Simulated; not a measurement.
# YP (CsCl type): Wannier functions and tight-binding models, part 2 of 3

Aim: build maximally localised Wannier functions for YP (CsCl type) from several sets of trial orbitals, and check spreads and centres, and how well the models interpolate the bands. The runs, in order: PBE, anion s p, 6×6×6; PBE, anion s p, 4×4×4; PBE, anion p, 6×6×6; PBE, metal d and anion p, 6×6×6; PBE, metal d and anion p, disentangled, 6×6×6; PBE, metal d, 6×6×6; r2SCAN, anion s p, 6×6×6; r2SCAN, metal d and anion p, 6×6×6; r2SCAN, anion p, 6×6×6 (level, trial orbitals, Wannier mesh).

Plane waves, PAW. The steps go on from the part before.

**5. PBE, metal d and anion p, 6×6×6**

input.yaml

```yaml
crystal:
  lattice:
    - [3.4760620265, 0.0, 0.0]
    - [0.0, 3.4760620265, 0.0]
    - [0.0, 0.0, 3.4760620265]
  atoms:
    - { symbol: "Y", position: [0.0, 0.0, 0.0] }
    - { symbol: P, position: [0.5, 0.5, 0.5] }
kpoints:
  mp_grid: { grid: [6, 6, 6] }
  band_path:
    path:
      - [[0.0, 0.0, 0.0], [-9.50109080819e-88, 0.5, 2.308562977407e-36], [0.5, 0.5, -9.23425190963e-36], [0.0, 0.0, 0.0], [0.5, 0.5, 0.5], [-9.50109080819e-88, 0.5, 2.308562977407e-36]]
      - [[0.5, 0.5, 0.5], [0.5, 0.5, -9.23425190963e-36]]
    npoints: 10
hamiltonian:
  xc: pbe
scf:
  occupations: { method: fermi_dirac, width: 0.02 }
  n_extra_bands: 6
output:
  forces: false
  stress: false
  eigenvalues: true
  wannier:
    kmesh: [6, 6, 6]
    projections: [{ species: "Y", l: d, shell: 4 }, { species: P, l: p, shell: 3 }]
    minimise: true
    write_hr: true
    conv_tol: 1.0e-08
    max_iter: 3000
  write_density: true
  write_potential: true
  elf: true
  volumetric_format: npy
```

Launch:

```console
$ dft run input.yaml --threads 4 --pin off --max-ram 3686MiB --backend cpu --events-out ev --progress --plain --runs-dir out
```

The program printed, cut to the lines that bear on the results:

```text
Warning: RAYON_NUM_THREADS=4 ignored (pool sized by the plan → 4); use --threads N
scf.n_extra_bands = 6 over 8 filled bands (N_el = 16.0): the run solves 14 bands
[...]
Pseudopotentials: kind: paw
Pseudopotential: Y, paw, valence charge 11, recommended cutoff 420 eV (normal), Y.paw
Pseudopotential: P, paw, valence charge 5, recommended cutoff 420 eV (normal), P.paw
Functional definition: PBE
[...]
Crystal: 2 atoms, lattice volume = 42.001 Å³
[...]
E sigma→0 (E₀):  -4606.548754 eV
Entropy (-TS):   -0.000828 eV (-0.414 meV/atom)
Fermi energy:    11.216637 eV
[...]
--- Band table (eV; the first three rows and the last of 20) ---
  k-point 0: bands = ["-31.6850", "-11.5059", "-11.5059", "-11.5059", "-0.0376", "10.3022", "10.3022", "11.3333", "11.3333", "11.3333", "15.1177", "15.1177", "15.1177", "15.2892"]
[...]
Wannier search: line search 1 of at most 3000: gauge-dependent spread (as the search counts it) 2.0981055 Å², largest recent change 4.1e-1 Å² and fall left 6.4e-4 Å² against conv_tol 1.0e-8 Å², 0 stops escaped
```

Wall time 2.1 s (4 threads of Arm Neoverse V1, shared host); peak memory 0.32 GiB.

wannier.win names the bands that the functions span: combinations of 6-16 (counted from 1; 8 are filled by count, though the bands overlap). Combinations are drawn from entangled bands, so such a model needn't follow any one band.

The head of wannier.spreads.toml:

```toml
omega_i_ang2 = 20.31615434693515
omega_d_ang2 = 0.0000000000000000000000005697309670673512
omega_od_ang2 = 2.0969733884097033
omega_total_ang2 = 22.413127735344855
least_projectability = 0.3088134538674842
b_vectors_match_mmn = true
n_iter = 9
converged = true
rejected_fitted_steps = 0
```

The functions (centres in Å, on-site energies from the highest level of the last filled band):

```csv
n,x,y,z,spread (Å²),on-site (eV),nearest atoms,distance (Å)
1,0.000,0.000,0.000,2.899,1.729,Y1,0.00
2,0.000,0.000,0.000,3.030,2.845,Y1,0.00
3,0.000,0.000,0.000,3.030,2.845,Y1,0.00
4,0.000,0.000,0.000,2.900,1.731,Y1,0.00
5,0.000,0.000,0.000,3.030,2.844,Y1,0.00
6,1.738,1.738,1.738,2.506,-1.070,P2,0.00
7,1.738,1.738,1.738,2.509,-1.063,P2,0.00
8,1.738,1.738,1.738,2.509,-1.063,P2,0.00
```

The largest hoppings ⟨m, 0|H|n, R⟩, one of each Hermitian pair (signs follow the phases of the functions):

| m | n | R | distance (Å) | t (eV) |
| --- | --- | --- | --- | --- |
| 1 | 1 | 0 0 1 | 3.48 | -0.964 |
| 6 | 6 | 0 0 1 | 3.48 | 0.903 |
| 8 | 8 | 0 1 0 | 3.48 | 0.899 |
| 7 | 7 | 1 0 0 | 3.48 | 0.899 |
| 4 | 4 | 1 0 0 | 3.48 | -0.691 |
| 4 | 4 | 0 1 0 | 3.48 | -0.691 |
| 7 | 3 | 1 1 1 | 3.01 | -0.630 |
| 3 | 7 | 0 0 0 | 3.01 | 0.630 |
| 8 | 2 | 1 0 1 | 3.01 | 0.630 |
| 8 | 2 | 0 1 0 | 3.01 | -0.630 |
| 8 | 2 | 1 1 1 | 3.01 | -0.630 |
| 2 | 8 | 0 0 0 | 3.01 | 0.630 |
| 8 | 2 | 0 1 1 | 3.01 | 0.630 |
| 8 | 2 | 1 0 0 | 3.01 | -0.630 |

Interpolated bands at the corners of the path, eV from the highest level of the last filled band:

| point | e1 | e2 | e3 | e4 | e5 | e6 | e7 | e8 |
| --- | --- | --- | --- | --- | --- | --- | --- | --- |
| Γ | -1.03 | -1.03 | 0.00 | 0.00 | 0.00 | 3.78 | 3.78 | 3.78 |
| X | -5.48 | -1.14 | -1.14 | 0.08 | 4.33 | 4.88 | 6.17 | 6.17 |
| M | -3.21 | -3.21 | -0.82 | 0.99 | 1.82 | 1.82 | 2.74 | 5.64 |
| Γ | -1.03 | -1.03 | 0.00 | 0.00 | 0.00 | 3.78 | 3.78 | 3.78 |
| R | -4.44 | -4.44 | -4.44 | 5.79 | 5.79 | 7.03 | 7.03 | 7.03 |
| X | -5.48 | -1.14 | -1.14 | 0.08 | 4.33 | 4.88 | 6.17 | 6.17 |
| R | -4.44 | -4.44 | -4.44 | 5.79 | 5.79 | 7.03 | 7.03 | 7.03 |
| M | -3.21 | -3.21 | -0.82 | 0.99 | 1.82 | 1.82 | 2.74 | 5.64 |

Along the path each interpolated band stays within 0.08, 0.08, 0.09, 1.01, 1.31, 1.48, 0.42, 0.49 eV of the nearest computed level, from the lowest band up.

Misses of an eV or more mean that the model does not follow those bands.

**6. PBE, metal d and anion p, disentangled, 6×6×6**

input.yaml, as its differences from that of step 5:

```diff
@@ -19,3 +19,3 @@
   occupations: { method: fermi_dirac, width: 0.02 }
-  n_extra_bands: 6
+  n_extra_bands: 8
 output:
@@ -31,5 +31,2 @@
     max_iter: 3000
-  write_density: true
-  write_potential: true
-  elf: true
-  volumetric_format: npy
+    disentanglement: { window: [1.33, 20.33], frozen_window: [5.33, 12.33] }
```

Launch:

```console
$ dft run input.yaml --threads 4 --pin off --max-ram 3686MiB --backend cpu --events-out ev --progress --plain --runs-dir out
```

The program printed:

```text
Warning: RAYON_NUM_THREADS=4 ignored (pool sized by the plan → 4); use --threads N
scf.n_extra_bands = 8 over 8 filled bands (N_el = 16.0): the run solves 16 bands
Engine: dft, aarch64-unknown-linux-gnu
[... 4 set-up lines as earlier in the session ...]
  parameter kappa = 0.804
  parameter beta = 0.06672455060314922
  exchange = pbe_x(kappa = kappa, mu = beta*pi^2/3)
  correlation = pbe_c(beta = beta)
Crystal: 2 atoms, lattice volume = 42.001 Å³
Basis set: ecut = 420 eV, 799 PW (Γ)
Bands: 16, of which v1, the nominal top of the filled ones, is band 8 counted from 1 (7 counted from 0)
[... 2 set-up lines as earlier in the session ...]
k-points: 20 of 216
Non-local potential: Y, projectors of the file, l = 0: 3, l = 1: 2, l = 2: 2, l = 3: 1
Non-local potential: P, projectors of the file, l = 0: 2, l = 1: 2, l = 2: 2
PAW form: soft (Blöchl's): semilocal exchange-correlation on the pseudo side does not see the compensation charge
PAW one-centre angular grid: Y, 590 points (default); XC on 64 Gauss nodes
PAW one-centre angular grid: P, 110 points (default); XC on 64 Gauss nodes
Initial density: superposition of atomic densities (neutral atoms: chi_scale 0, normalization atom), corrected by the library's trained network
Initial wavefunctions: pseudopotential atomic-orbital guess
Functional: x = pbe(κ = 0.804, μ = 0.2195149727645171), c = pbe(β = 0.06672455060314922)
SCF iter   1: F=—  HF=-4606.551652 eV  |F-HF|=—  |Δ(HF+E_count)|=         —  Δρ=4.40e-3  dr2=1.63e-2  ethr=1.77e-3  ⟨swp⟩=6.4  Hψ=1781  notcnv=0
preconditioner: auto → none  [insulator: Δε(μ)=0.189 eV  Ē_g=9.436 eV  σ=0.020 eV  W_gap=0.95  n_scr=6 (ndim 8)  ℏωp=16.2 eV  f_vac=0.000  D(μ)=0.46/eV (n_scr^D=0)  ε∞_Penn≈3.9]
SCF iter   2: F=—  HF=-4606.549291 eV  |F-HF|=—  |Δ(HF+E_count)|=   2.36e-3  Δρ=1.89e-3  dr2=2.32e-3  ethr=1.02e-4  ⟨swp⟩=2.0  Hψ=565  notcnv=0  defer=38
SCF iter   3: F=—  HF=-4606.549166 eV  |F-HF|=—  |Δ(HF+E_count)|=   1.25e-4  Δρ=3.54e-4  dr2=7.52e-5  ethr=1.45e-5  ⟨swp⟩=2.1  Hψ=418  notcnv=0  defer=45
SCF iter   4: F=—  HF=-4606.549167 eV  |F-HF|=—  |Δ(HF+E_count)|=   1.23e-6  Δρ=3.05e-5  dr2=1.38e-7  ethr=4.70e-7  ⟨swp⟩=2.0  Hψ=325  notcnv=0  defer=45
iter 5 did not close the SCF: its close was put off for the readings that it lacked (scf_convergence_deferred on its scf_iter line)
SCF iter   5: F=-4606.549168 eV  HF=-4606.549168 eV  |F-HF|=4.47e-9  |Δ(HF+E_count)|=   5.73e-7  Δρ=4.36e-6  dr2=9.16e-9  ethr=8.63e-10  ⟨swp⟩=2.2  Hψ=446  notcnv=0  defer=45
SCF iter   6: F=-4606.549168 eV  HF=-4606.549168 eV  |F-HF|=2.14e-10  |Δ(HF+E_count)|=  3.66e-10  Δρ=6.60e-7  dr2=3.28e-10  ethr=5.73e-11  ⟨swp⟩=5.8  Hψ=1495  notcnv=0
SCF 1 converged in 6 iterations: F = -4606.549168 eV  dr2 = 3.28e-10
NSCF: frozen V_eff on 62 k-points
NSCF: frozen V_eff on 23 k-points
the Wannier pass solved 23 of the 216 points of its mesh, and has the states at the others by symmetry: states obtained by the crystal's operations at points that were solved too leave a residual of 2.12e-13 eV (read by the count's bands and the next), within 4.76e-6 eV
NSCF: frozen V_eff on 23 k-points
the Wannier pass solved 23 of the 216 points of its mesh, and has the states at the others by symmetry: states obtained by the crystal's operations at points that were solved too leave a residual of 3.79e-13 eV (read by the count's bands and the next), within 4.76e-6 eV
SCF converged after 6 iterations
Free energy (F): -4606.549168 eV
Harris-Foulkes:  -4606.549168 eV  (|F-HF|=2.14e-10)
Internal energy: -4606.548340 eV  (E = F + TS)
E sigma→0 (E₀):  -4606.548754 eV
Entropy (-TS):   -0.000828 eV (-0.414 meV/atom)
Fermi energy:    11.216636 eV
--- Per-component energies (eV) ---
  E_band       = -77.600795
  E_kinetic    = 376.471327
  E_local      = -574.681918  (includes V_loc(G=0)·N_el)
  E_nonlocal   = 83.546948
  E_hartree    = 179.772216
  E_xc         = -236.319199
  E_vxc        = -261.859347  (∫ρ·V_xc dr)
  E_paw        = -3394.616551  (= ΣΔE_a)
  E_vpaw       = -60.622055  (= ΣTr[D̂ρ^β])
  E_aug_tail   = 0.000006  (compensation charges beyond the density's cutoff)
  E_ewald      = -1040.721168
  E_smearing   = -0.000828  (= −TS)
  E_closure    = 0.000000  (closes the sum)
  Σ components = -4606.549168   (vs F -4606.549168, Δ=0.00e0)
--- Band table (eV; the first three rows and the last of 20) ---
  k-point 0: bands = ["-31.6850", "-11.5059", "-11.5059", "-11.5059", "-0.0376", "10.3022", "10.3022", "11.3334", "11.3334", "11.3334", "15.1177", "15.1177", "15.1177", "15.2892", "20.7912", "20.7912"]
  k-point 1: bands = ["-31.6766", "-11.6252", "-11.4949", "-11.4949", "0.2802", "8.8854", "10.5211", "11.0001", "11.0001", "12.1393", "15.2412", "15.5390", "15.5390", "16.4868", "19.3200", "21.5462"]
  k-point 2: bands = ["-31.6598", "-11.8545", "-11.4729", "-11.4729", "1.0553", "6.8431", "10.4405", "10.4405", "11.0602", "14.1488", "15.5140", "16.5659", "16.5659", "17.3075", "17.6995", "20.8838"]
  k-point 19: bands = ["-31.5878", "-11.8082", "-11.8082", "-11.8082", "3.0819", "6.8906", "6.8906", "6.8906", "15.2632", "15.2632", "15.2632", "17.1275", "17.1275", "18.3620", "18.3620", "18.3620"]
Wannier search: line search 1 of at most 3000: gauge-dependent spread (as the search counts it) 1.6949975 Å², largest recent change 3.8e-1 Å² and fall left 3.6e-4 Å² against conv_tol 1.0e-8 Å², 0 stops escaped
```

Wall time 2.2 s (4 threads of Arm Neoverse V1, shared host); peak memory 0.36 GiB.

The windows are typed on the program's own energy scale, on which the last band filled by count tops at 11.33 eV (the bands overlap, so it is not filled everywhere).

The head of wannier.spreads.toml:

```toml
omega_i_ang2 = 18.374889290110588
omega_d_ang2 = 0.0000000000000000000000000018175640681737042
omega_od_ang2 = 1.6934768617346563
omega_total_ang2 = 20.068366151845243
least_projectability = 0.41977353956972435
b_vectors_match_mmn = true
n_iter = 39
converged = true
rejected_fitted_steps = 1
dis_converged = true
dis_n_iter = 109
dis_n_moved = 0
dis_level_miss = 0.005583712390283964
```

The functions (centres in Å, on-site energies from the highest level of the last filled band):

```csv
n,x,y,z,spread (Å²),on-site (eV),nearest atoms,distance (Å)
1,0.000,0.000,0.000,2.717,1.756,Y1,0.00
2,0.000,0.000,0.000,2.462,2.806,Y1,0.00
3,0.000,0.000,0.000,2.462,2.806,Y1,0.00
4,0.000,0.000,0.000,2.717,1.755,Y1,0.00
5,0.000,0.000,0.000,2.462,2.806,Y1,0.00
6,1.738,1.738,1.738,2.415,-1.055,P2,0.00
7,1.738,1.738,1.738,2.417,-1.049,P2,0.00
8,1.738,1.738,1.738,2.417,-1.050,P2,0.00
```

The largest hoppings ⟨m, 0|H|n, R⟩, one of each Hermitian pair (signs follow the phases of the functions):

| m | n | R | distance (Å) | t (eV) |
| --- | --- | --- | --- | --- |
| 1 | 1 | 0 0 1 | 3.48 | -0.975 |
| 6 | 6 | 0 0 1 | 3.48 | 0.920 |
| 8 | 8 | 0 1 0 | 3.48 | 0.917 |
| 7 | 7 | 1 0 0 | 3.48 | 0.917 |
| 8 | 2 | 1 1 1 | 3.01 | -0.834 |
| 2 | 8 | 0 0 0 | 3.01 | 0.834 |
| 6 | 2 | 1 1 1 | 3.01 | -0.834 |
| 2 | 6 | 0 0 0 | 3.01 | 0.834 |

Interpolated bands at the corners of the path, eV from the highest level of the last filled band:

```
point     e1     e2     e3    e4    e5    e6    e7    e8
    Γ  -1.03  -1.03   0.00  0.00  0.00  3.78  3.78  3.78
    X  -5.48  -1.14  -1.14  0.08  4.33  4.88  6.17  6.17
    M  -3.21  -3.21  -0.82  0.99  1.82  1.82  2.57  5.64
    Γ  -1.03  -1.03   0.00  0.00  0.00  3.78  3.78  3.78
    R  -4.44  -4.44  -4.44  5.79  5.79  7.03  7.03  7.03
    X  -5.48  -1.14  -1.14  0.08  4.33  4.88  6.17  6.17
    R  -4.44  -4.44  -4.44  5.79  5.79  7.03  7.03  7.03
    M  -3.21  -3.21  -0.82  0.99  1.82  1.82  2.57  5.64
```

Along the path each interpolated band stays within 0.02, 0.01, 0.04, 0.88, 0.89, 0.89, 0.68, 0.48 eV of the nearest computed level, from the lowest band up; bands outside the frozen window needn't match, and between the mesh's points a coarse mesh lets the others stray too.

[end of part 2 of 3]
